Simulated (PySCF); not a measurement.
# C₄H₇NSi: core binding energies at several levels of theory, part 2 of 4

PySCF 2.14.0. Atoms count from 0. The steps go on from the part before.

**5. Core-electron binding energies: PBE0, X2C**

Job settings and geometry (Å):

```
{"job": {"kind": "xps", "xc": "PBE0"}, "charge": 0, "multiplicity": 1}
C     -2.398196    -0.524153    -0.811761
N     -2.564054     0.371732     0.061082
Si    -1.284965     1.110940     1.008707
C      0.370691     0.438729     0.602253
C      1.450311    -0.046492     0.304954
C      2.741450    -0.612988    -0.036480
H     -1.410914    -0.955518    -1.085998
H     -3.265494    -0.933757    -1.363299
H     -1.318096     2.575124     0.738559
H     -1.592320     0.861185     2.444372
H      3.246525    -1.008496     0.858555
H      3.397879     0.145875    -0.490127
H      2.632035    -1.439616    -0.755609
```

Level: delta-SCF UKS PBE0, pcX-2 on the ionised atom, pcseg-1 elsewhere, spin-free X2C.

Log:

```text
ground state, core basis on atom 0 (C), 154 functions
  cycle   1  E = -500.99417810  |g| = 4.26e-01
  cycle   2  E = -500.94118872  |g| = 6.40e-01
  cycle   3  E = -501.03583449  |g| = 1.49e-01
  cycle   4  E = -501.04122061  |g| = 3.87e-02
  cycle   5  E = -501.04148457  |g| = 2.52e-02
  cycle   6  E = -501.04163440  |g| = 3.23e-03
  cycle   7  E = -501.04163758  |g| = 7.14e-04
  cycle   8  E = -501.04163741  |g| = 1.85e-04
  E(ground) = -501.04140094 Eh
hole in C 1s of atom 0
  cycle   1  E = -489.76526855  |g| = 1.50e+00
  cycle   2  E = -487.99647146  |g| = 2.07e+00
  cycle   3  E = -489.87805973  |g| = 8.61e-01
  cycle   4  E = -490.24517539  |g| = 4.26e-01
  cycle   5  E = -490.30908060  |g| = 2.01e-01
  cycle   6  E = -490.32514232  |g| = 6.52e-02
  cycle   7  E = -490.32712937  |g| = 2.66e-02
  cycle   8  E = -490.32748674  |g| = 1.00e-02
  cycle   9  E = -490.32759140  |g| = 3.91e-03
  cycle  10  E = -490.32763685  |g| = 2.65e-03
  cycle  11  E = -490.32766381  |g| = 1.28e-03
  cycle  12  E = -490.32767005  |g| = 5.24e-04
  cycle  13  E = -490.32766971  |g| = 1.57e-04
  E(ion) = -490.32745718 Eh   <S^2> = 0.7968   hole on atom = 1.000   binding energy = 291.541 eV
ground state, core basis on atom 1 (N), 154 functions
  cycle   1  E = -501.05369316  |g| = 7.55e-02
  cycle   2  E = -501.05325548  |g| = 5.23e-02
  cycle   3  E = -501.05333994  |g| = 4.87e-02
  cycle   4  E = -501.05385512  |g| = 3.81e-03
  cycle   5  E = -501.05385715  |g| = 1.33e-03
  cycle   6  E = -501.05385858  |g| = 1.13e-04
  E(ground) = -501.05377327 Eh
hole in N 1s of atom 1
  cycle   1  E = -485.50095843  |g| = 1.87e+00
  cycle   2  E = -483.50647151  |g| = 2.34e+00
  cycle   3  E = -485.86499526  |g| = 7.40e-01
  cycle   4  E = -486.18700878  |g| = 2.51e-01
  cycle   5  E = -486.19727862  |g| = 1.87e-01
  cycle   6  E = -486.21127359  |g| = 8.22e-02
  cycle   7  E = -486.21462203  |g| = 9.85e-03
  cycle   8  E = -486.21468664  |g| = 4.42e-03
  cycle   9  E = -486.21470770  |g| = 2.00e-03
  cycle  10  E = -486.21471838  |g| = 1.03e-03
  cycle  11  E = -486.21472083  |g| = 4.88e-04
  E(ion) = -486.21461673 Eh   <S^2> = 0.7741   hole on atom = 1.000   binding energy = 403.794 eV
ground state, core basis on atom 2 (Si), 165 functions
  cycle   1  E = -501.11001092  |g| = 2.11e-01
  cycle   2  E = -501.10972551  |g| = 5.65e-02
  cycle   3  E = -501.10877780  |g| = 8.27e-02
  cycle   4  E = -501.11030820  |g| = 1.42e-02
  cycle   5  E = -501.11034792  |g| = 4.13e-03
  cycle   6  E = -501.11035192  |g| = 8.49e-04
  cycle   7  E = -501.11035304  |g| = 9.16e-05
  E(ground) = -501.11013204 Eh
hole in Si 1s of atom 2
  cycle   1  E = -432.24193194  |g| = 4.39e+00
  cycle   2  E = -432.43336659  |g| = 2.00e+00
  cycle   3  E = -432.73458211  |g| = 1.02e+00
  cycle   4  E = -433.17106666  |g| = 5.33e-01
  cycle   5  E = -433.30911358  |g| = 1.43e-01
  cycle   6  E = -433.31904107  |g| = 3.07e-02
  cycle   7  E = -433.31950058  |g| = 1.03e-02
  cycle   8  E = -433.31954177  |g| = 5.02e-03
  cycle   9  E = -433.31955304  |g| = 7.74e-04
  cycle  10  E = -433.31955336  |g| = 2.88e-04
  E(ion) = -433.31934902 Eh   <S^2> = 0.7519   hole on atom = 1.000   binding energy = 1844.681 eV
hole in Si 2p of atom 2
  cycle   1  E = -496.85395764  |g| = 1.23e+00
  cycle   2  E = -496.69913052  |g| = 1.09e+00
  cycle   3  E = -497.03227982  |g| = 5.29e-01
  cycle   4  E = -497.17162350  |g| = 1.59e-01
  cycle   5  E = -497.18270956  |g| = 5.11e-02
  cycle   6  E = -497.18398882  |g| = 1.40e-02
  cycle   7  E = -497.18408233  |g| = 5.31e-03
  cycle   8  E = -497.18409498  |g| = 9.09e-04
  cycle   9  E = -497.18409581  |g| = 3.30e-04
  E(ion) = -497.18388549 Eh   <S^2> = 0.7522   hole on atom = 1.002   binding energy = 106.839 eV
  2p3/2 = 106.609 eV   2p1/2 = 107.225 eV
ground state, core basis on atom 3 (C), 154 functions
  cycle   1  E = -501.04373713  |g| = 6.11e-02
  cycle   2  E = -501.04352733  |g| = 3.61e-02
  cycle   3  E = -501.04337237  |g| = 4.42e-02
  cycle   4  E = -501.04385284  |g| = 5.49e-03
  cycle   5  E = -501.04386099  |g| = 1.45e-03
  cycle   6  E = -501.04386034  |g| = 2.53e-04
  E(ground) = -501.04362911 Eh
hole in C 1s of atom 3
  cycle   1  E = -489.83730755  |g| = 1.52e+00
  cycle   2  E = -488.93473592  |g| = 1.91e+00
  cycle   3  E = -490.35761476  |g| = 4.88e-01
  cycle   4  E = -490.39870681  |g| = 2.03e-01
  cycle   5  E = -490.40652103  |g| = 1.34e-01
  cycle   6  E = -490.41273337  |g| = 4.67e-02
  cycle   7  E = -490.41346092  |g| = 1.59e-02
  cycle   8  E = -490.41365742  |g| = 7.12e-03
  cycle   9  E = -490.41370412  |g| = 4.44e-03
  cycle  10  E = -490.41374133  |g| = 2.66e-03
  cycle  11  E = -490.41375954  |g| = 8.27e-04
  cycle  12  E = -490.41375949  |g| = 1.98e-04
  E(ion) = -490.41351725 Eh   <S^2> = 0.7936   hole on atom = 1.000   binding energy = 289.260 eV
ground state, core basis on atom 4 (C), 154 functions
  cycle   1  E = -501.04364106  |g| = 6.40e-02
  cycle   2  E = -501.04287173  |g| = 6.19e-02
  cycle   3  E = -501.04333969  |g| = 4.39e-02
  cycle   4  E = -501.04382905  |g| = 2.44e-03
  cycle   5  E = -501.04383057  |g| = 6.88e-04
  cycle   6  E = -501.04383060  |g| = 1.04e-04
  E(ground) = -501.04368090 Eh
hole in C 1s of atom 4
  cycle   1  E = -489.80587797  |g| = 1.52e+00
  cycle   2  E = -487.60632820  |g| = 2.32e+00
  cycle   3  E = -490.08850379  |g| = 7.39e-01
  cycle   4  E = -490.27786907  |g| = 4.73e-01
  cycle   5  E = -490.36783034  |g| = 1.71e-01
  cycle   6  E = -490.38039287  |g| = 3.85e-02
  cycle   7  E = -490.38115998  |g| = 1.81e-02
  cycle   8  E = -490.38136751  |g| = 8.06e-03
  cycle   9  E = -490.38146220  |g| = 4.02e-03
  cycle  10  E = -490.38153155  |g| = 2.15e-03
  cycle  11  E = -490.38154873  |g| = 6.17e-04
  cycle  12  E = -490.38154872  |g| = 1.59e-04
  E(ion) = -490.38138232 Eh   <S^2> = 0.8083   hole on atom = 1.000   binding energy = 290.136 eV
ground state, core basis on atom 5 (C), 154 functions
  cycle   1  E = -501.03921654  |g| = 5.84e-02
  cycle   2  E = -501.03915758  |g| = 2.09e-02
  cycle   3  E = -501.03901744  |g| = 3.13e-02
  cycle   4  E = -501.03925556  |g| = 6.06e-03
  cycle   5  E = -501.03926585  |g| = 1.69e-04
  E(ground) = -501.03906819 Eh
hole in C 1s of atom 5
  cycle   1  E = -489.78599182  |g| = 1.51e+00
  cycle   2  E = -488.93285545  |g| = 1.86e+00
  cycle   3  E = -490.09883941  |g| = 6.62e-01
  cycle   4  E = -490.23647866  |g| = 4.43e-01
  cycle   5  E = -490.33135698  |g| = 5.84e-02
  cycle   6  E = -490.33249845  |g| = 3.59e-02
  cycle   7  E = -490.33307647  |g| = 1.20e-02
  cycle   8  E = -490.33314411  |g| = 3.34e-03
  cycle   9  E = -490.33315518  |g| = 1.10e-03
  cycle  10  E = -490.33315894  |g| = 5.62e-04
  cycle  11  E = -490.33315937  |g| = 2.82e-04
  E(ion) = -490.33295087 Eh   <S^2> = 0.7623   hole on atom = 1.000   binding energy = 291.328 eV
```

It took 51 s on 1 thread of Arm Neoverse V2, shared host; peak memory 0.69 GiB.

Binding energies by hole, beside the orbital energy of the ground state; the difference holds orbital relaxation and, for a density functional, its self-interaction error:

| hole | stands for | environment | ΔSCF (eV; 2p as the shell's mean) | −ε (eV) | ⟨S²⟩ |
| --- | --- | --- | --- | --- | --- |
| C1s on C0 | C0 | C=N carbon | 291.54 | 279.9 | 0.797 |
| N1s on N1 | N1 | imine nitrogen | 403.79 | 391.3 | 0.774 |
| Si1s on Si2 | Si2 | silicon bonded to C, N, 2 H | 1844.68 | 1807.0 | 0.752 |
| Si2p on Si2 | Si2 | silicon bonded to C, N, 2 H | 106.81 | 99.8 | 0.752 |
| C1s on C3 | C3 | alkyne carbon | 289.26 | 278.0 | 0.794 |
| C1s on C4 | C4 | alkyne carbon | 290.14 | 278.8 | 0.808 |
| C1s on C5 | C5 | propargylic methyl carbon | 291.33 | 279.2 | 0.762 |

With the spin-orbit splitting: Si2 2p3/2 106.61, 2p1/2 107.23 eV. The table gives each 2p level as the mean over the whole 2p shell (two parts 2p3/2, one part 2p1/2), which differs a little from the single hole in the log.

**6. X-ray photoelectron lines: PBE, X2C**

The job, as its differences from that of step 5:

```diff
@@ -1,2 +1,2 @@
-{"job": {"kind": "xps", "xc": "PBE0"}, "charge": 0, "multiplicity": 1}
+{"job": {"kind": "xps", "xc": "PBE"}, "charge": 0, "multiplicity": 1}
 C     -2.398196    -0.524153    -0.811761
```

Level: delta-SCF UKS PBE, pcX-2 on the ionised atom, pcseg-1 elsewhere, spin-free X2C.

Log:

```text
ground state, core basis on atom 0 (C), 154 functions
  cycle   1  E = -500.92202662  |g| = 5.45e-01
  cycle   2  E = -500.73265599  |g| = 1.01e+00
  cycle   3  E = -500.96965518  |g| = 3.58e-01
  cycle   4  E = -501.00179286  |g| = 6.29e-02
  cycle   5  E = -501.00199198  |g| = 6.14e-02
  cycle   6  E = -501.00291221  |g| = 1.01e-02
  cycle   7  E = -501.00294042  |g| = 2.90e-03
  cycle   8  E = -501.00294190  |g| = 4.65e-04
  E(ground) = -501.00261931 Eh
hole in C 1s of atom 0
  cycle   1  E = -489.74298118  |g| = 1.51e+00
  cycle   2  E = -486.71123738  |g| = 2.64e+00
  cycle   3  E = -488.53629956  |g| = 1.62e+00
  cycle   4  E = -490.15846776  |g| = 5.77e-01
  cycle   5  E = -490.19326843  |g| = 4.89e-01
  cycle   6  E = -490.29184329  |g| = 1.72e-01
  cycle   7  E = -490.30519178  |g| = 8.25e-02
  cycle   8  E = -490.30832075  |g| = 2.21e-02
  cycle   9  E = -490.30857236  |g| = 9.43e-03
  cycle  10  E = -490.30864300  |g| = 2.44e-03
  cycle  11  E = -490.30864822  |g| = 5.77e-04
  cycle  12  E = -490.30864828  |g| = 2.93e-04
  E(ion) = -490.30835409 Eh   <S^2> = 0.7917   hole on atom = 1.000   binding energy = 291.006 eV
ground state, core basis on atom 1 (N), 154 functions
  cycle   1  E = -501.01430599  |g| = 9.45e-02
  cycle   2  E = -501.01230168  |g| = 9.98e-02
  cycle   3  E = -501.01256841  |g| = 9.36e-02
  cycle   4  E = -501.01452667  |g| = 1.36e-02
  cycle   5  E = -501.01457177  |g| = 3.31e-03
  cycle   6  E = -501.01457254  |g| = 6.05e-04
  cycle   7  E = -501.01457481  |g| = 1.97e-04
  E(ground) = -501.01445714 Eh
hole in N 1s of atom 1
  cycle   1  E = -485.47301214  |g| = 1.88e+00
  cycle   2  E = -482.51538780  |g| = 2.78e+00
  cycle   3  E = -485.40261048  |g| = 1.09e+00
  cycle   4  E = -486.09945369  |g| = 3.88e-01
  cycle   5  E = -486.06082921  |g| = 4.93e-01
  cycle   6  E = -486.17040662  |g| = 1.73e-01
  cycle   7  E = -486.18647550  |g| = 4.23e-02
  cycle   8  E = -486.18715069  |g| = 1.44e-02
  cycle   9  E = -486.18727091  |g| = 5.03e-03
  cycle  10  E = -486.18728664  |g| = 1.79e-03
  cycle  11  E = -486.18728851  |g| = 5.60e-04
  cycle  12  E = -486.18728990  |g| = 3.02e-04
  E(ion) = -486.18714802 Eh   <S^2> = 0.7670   hole on atom = 1.000   binding energy = 403.472 eV
ground state, core basis on atom 2 (Si), 165 functions
  cycle   1  E = -501.07163986  |g| = 2.70e-01
  cycle   2  E = -501.07040886  |g| = 9.05e-02
  cycle   3  E = -501.06279247  |g| = 1.94e-01
  cycle   4  E = -501.07176361  |g| = 3.82e-02
  cycle   5  E = -501.07204345  |g| = 1.52e-02
  cycle   6  E = -501.07209616  |g| = 3.51e-03
  cycle   7  E = -501.07209938  |g| = 4.79e-04
  E(ground) = -501.07180428 Eh
hole in Si 1s of atom 2
  cycle   1  E = -432.23808882  |g| = 4.42e+00
  cycle   2  E = -431.36422181  |g| = 2.64e+00
  cycle   3  E = -431.43387245  |g| = 1.73e+00
  cycle   4  E = -432.86211172  |g| = 9.34e-01
  cycle   5  E = -433.24020759  |g| = 4.09e-01
  cycle   6  E = -433.31785280  |g| = 1.17e-01
  cycle   7  E = -433.32525271  |g| = 3.38e-02
  cycle   8  E = -433.32580522  |g| = 1.52e-02
  cycle   9  E = -433.32593394  |g| = 6.02e-03
  cycle  10  E = -433.32594776  |g| = 2.85e-03
  cycle  11  E = -433.32595187  |g| = 4.99e-04
  E(ion) = -433.32568087 Eh   <S^2> = 0.7514   hole on atom = 1.000   binding energy = 1843.466 eV
hole in Si 2p of atom 2
  cycle   1  E = -496.82587761  |g| = 1.24e+00
  cycle   2  E = -496.00186488  |g| = 1.59e+00
  cycle   3  E = -496.72968797  |g| = 8.65e-01
  cycle   4  E = -497.09922074  |g| = 3.50e-01
  cycle   5  E = -497.15030534  |g| = 1.33e-01
  cycle   6  E = -497.15851110  |g| = 4.72e-02
  cycle   7  E = -497.15962733  |g| = 2.08e-02
  cycle   8  E = -497.15982245  |g| = 4.31e-03
  cycle   9  E = -497.15982928  |g| = 1.47e-03
  cycle  10  E = -497.15983167  |g| = 4.05e-04
  E(ion) = -497.15955246 Eh   <S^2> = 0.7515   hole on atom = 1.002   binding energy = 106.458 eV
  2p3/2 = 106.221 eV   2p1/2 = 106.846 eV
ground state, core basis on atom 3 (C), 154 functions
  cycle   1  E = -501.00458155  |g| = 7.75e-02
  cycle   2  E = -501.00326703  |g| = 7.69e-02
  cycle   3  E = -501.00272798  |g| = 9.03e-02
  cycle   4  E = -501.00474978  |g| = 1.72e-02
  cycle   5  E = -501.00481755  |g| = 6.22e-03
  cycle   6  E = -501.00482866  |g| = 1.18e-03
  cycle   7  E = -501.00482866  |g| = 2.10e-04
  E(ground) = -501.00450503 Eh
hole in C 1s of atom 3
  cycle   1  E = -489.81267456  |g| = 1.53e+00
  cycle   2  E = -487.16037177  |g| = 2.50e+00
  cycle   3  E = -489.96866678  |g| = 8.74e-01
  cycle   4  E = -490.09894210  |g| = 7.87e-01
  cycle   5  E = -490.35270856  |g| = 2.73e-01
  cycle   6  E = -490.38722565  |g| = 8.41e-02
  cycle   7  E = -490.39114178  |g| = 1.75e-02
  cycle   8  E = -490.39126700  |g| = 1.15e-02
  cycle   9  E = -490.39132398  |g| = 3.89e-03
  cycle  10  E = -490.39133424  |g| = 1.50e-03
  cycle  11  E = -490.39133549  |g| = 5.80e-04
  cycle  12  E = -490.39133700  |g| = 1.91e-04
  E(ion) = -490.39100156 Eh   <S^2> = 0.7768   hole on atom = 1.000   binding energy = 288.808 eV
ground state, core basis on atom 4 (C), 154 functions
  cycle   1  E = -501.00439426  |g| = 8.00e-02
  cycle   2  E = -501.00129692  |g| = 1.15e-01
  cycle   3  E = -501.00306656  |g| = 7.89e-02
  cycle   4  E = -501.00467589  |g| = 8.65e-03
  cycle   5  E = -501.00469390  |g| = 2.74e-03
  cycle   6  E = -501.00469462  |g| = 5.55e-04
  cycle   7  E = -501.00469562  |g| = 1.83e-04
  E(ground) = -501.00448226 Eh
hole in C 1s of atom 4
  cycle   1  E = -489.78367464  |g| = 1.53e+00
  cycle   2  E = -485.16896440  |g| = 2.94e+00
  cycle   3  E = -488.84601277  |g| = 1.35e+00
  cycle   4  E = -489.87229797  |g| = 8.83e-01
  cycle   5  E = -490.30262522  |g| = 3.44e-01
  cycle   6  E = -490.32735615  |g| = 2.57e-01
  cycle   7  E = -490.35656252  |g| = 9.12e-02
  cycle   8  E = -490.36057874  |g| = 3.79e-02
  cycle   9  E = -490.36117366  |g| = 1.41e-02
  cycle  10  E = -490.36128435  |g| = 2.52e-03
  cycle  11  E = -490.36128657  |g| = 8.41e-04
  cycle  12  E = -490.36128770  |g| = 3.68e-04
  E(ion) = -490.36105435 Eh   <S^2> = 0.7835   hole on atom = 1.000   binding energy = 289.622 eV
ground state, core basis on atom 5 (C), 154 functions
  cycle   1  E = -501.00049298  |g| = 7.25e-02
  cycle   2  E = -501.00032419  |g| = 3.00e-02
  cycle   3  E = -500.99946005  |g| = 6.45e-02
  cycle   4  E = -501.00049308  |g| = 1.47e-02
  cycle   5  E = -501.00054722  |g| = 8.67e-04
  cycle   6  E = -501.00054826  |g| = 5.66e-04
  cycle   7  E = -501.00054850  |g| = 1.18e-04
  E(ground) = -501.00027650 Eh
hole in C 1s of atom 5
  cycle   1  E = -489.76038040  |g| = 1.52e+00
  cycle   2  E = -484.06541369  |g| = 3.14e+00
  cycle   3  E = -489.19334104  |g| = 1.29e+00
  cycle   4  E = -490.08589791  |g| = 6.88e-01
  cycle   5  E = -490.25599310  |g| = 2.89e-01
  cycle   6  E = -490.29348558  |g| = 1.69e-01
  cycle   7  E = -490.30635404  |g| = 8.94e-02
  cycle   8  E = -490.30947555  |g| = 3.82e-02
  cycle   9  E = -490.31017308  |g| = 4.88e-03
  cycle  10  E = -490.31018851  |g| = 1.32e-03
  cycle  11  E = -490.31018897  |g| = 4.33e-04
  E(ion) = -490.30990058 Eh   <S^2> = 0.7599   hole on atom = 1.000   binding energy = 290.900 eV
```

It took 25 s on 1 thread of Arm Neoverse V2, shared host; peak memory 0.63 GiB.

Binding energies by hole, beside the orbital energy of the ground state; the difference holds orbital relaxation and, for a density functional, its self-interaction error:

| hole | stands for | environment | ΔSCF (eV; 2p as the shell's mean) | −ε (eV) | ⟨S²⟩ |
| --- | --- | --- | --- | --- | --- |
| C1s on C0 | C0 | C=N carbon | 291.01 | 270.5 | 0.792 |
| N1s on N1 | N1 | imine nitrogen | 403.47 | 380.5 | 0.767 |
| Si1s on Si2 | Si2 | silicon bonded to C, N, 2 H | 1843.47 | 1783.7 | 0.751 |
| Si2p on Si2 | Si2 | silicon bonded to C, N, 2 H | 106.43 | 94.3 | 0.751 |
| C1s on C3 | C3 | alkyne carbon | 288.81 | 268.7 | 0.777 |
| C1s on C4 | C4 | alkyne carbon | 289.62 | 269.4 | 0.783 |
| C1s on C5 | C5 | propargylic methyl carbon | 290.90 | 270.0 | 0.760 |

With the spin-orbit splitting: Si2 2p3/2 106.22, 2p1/2 106.85 eV. The table gives each 2p level as the mean over the whole 2p shell (two parts 2p3/2, one part 2p1/2), which differs a little from the single hole in the log.

[end of part 2 of 4]
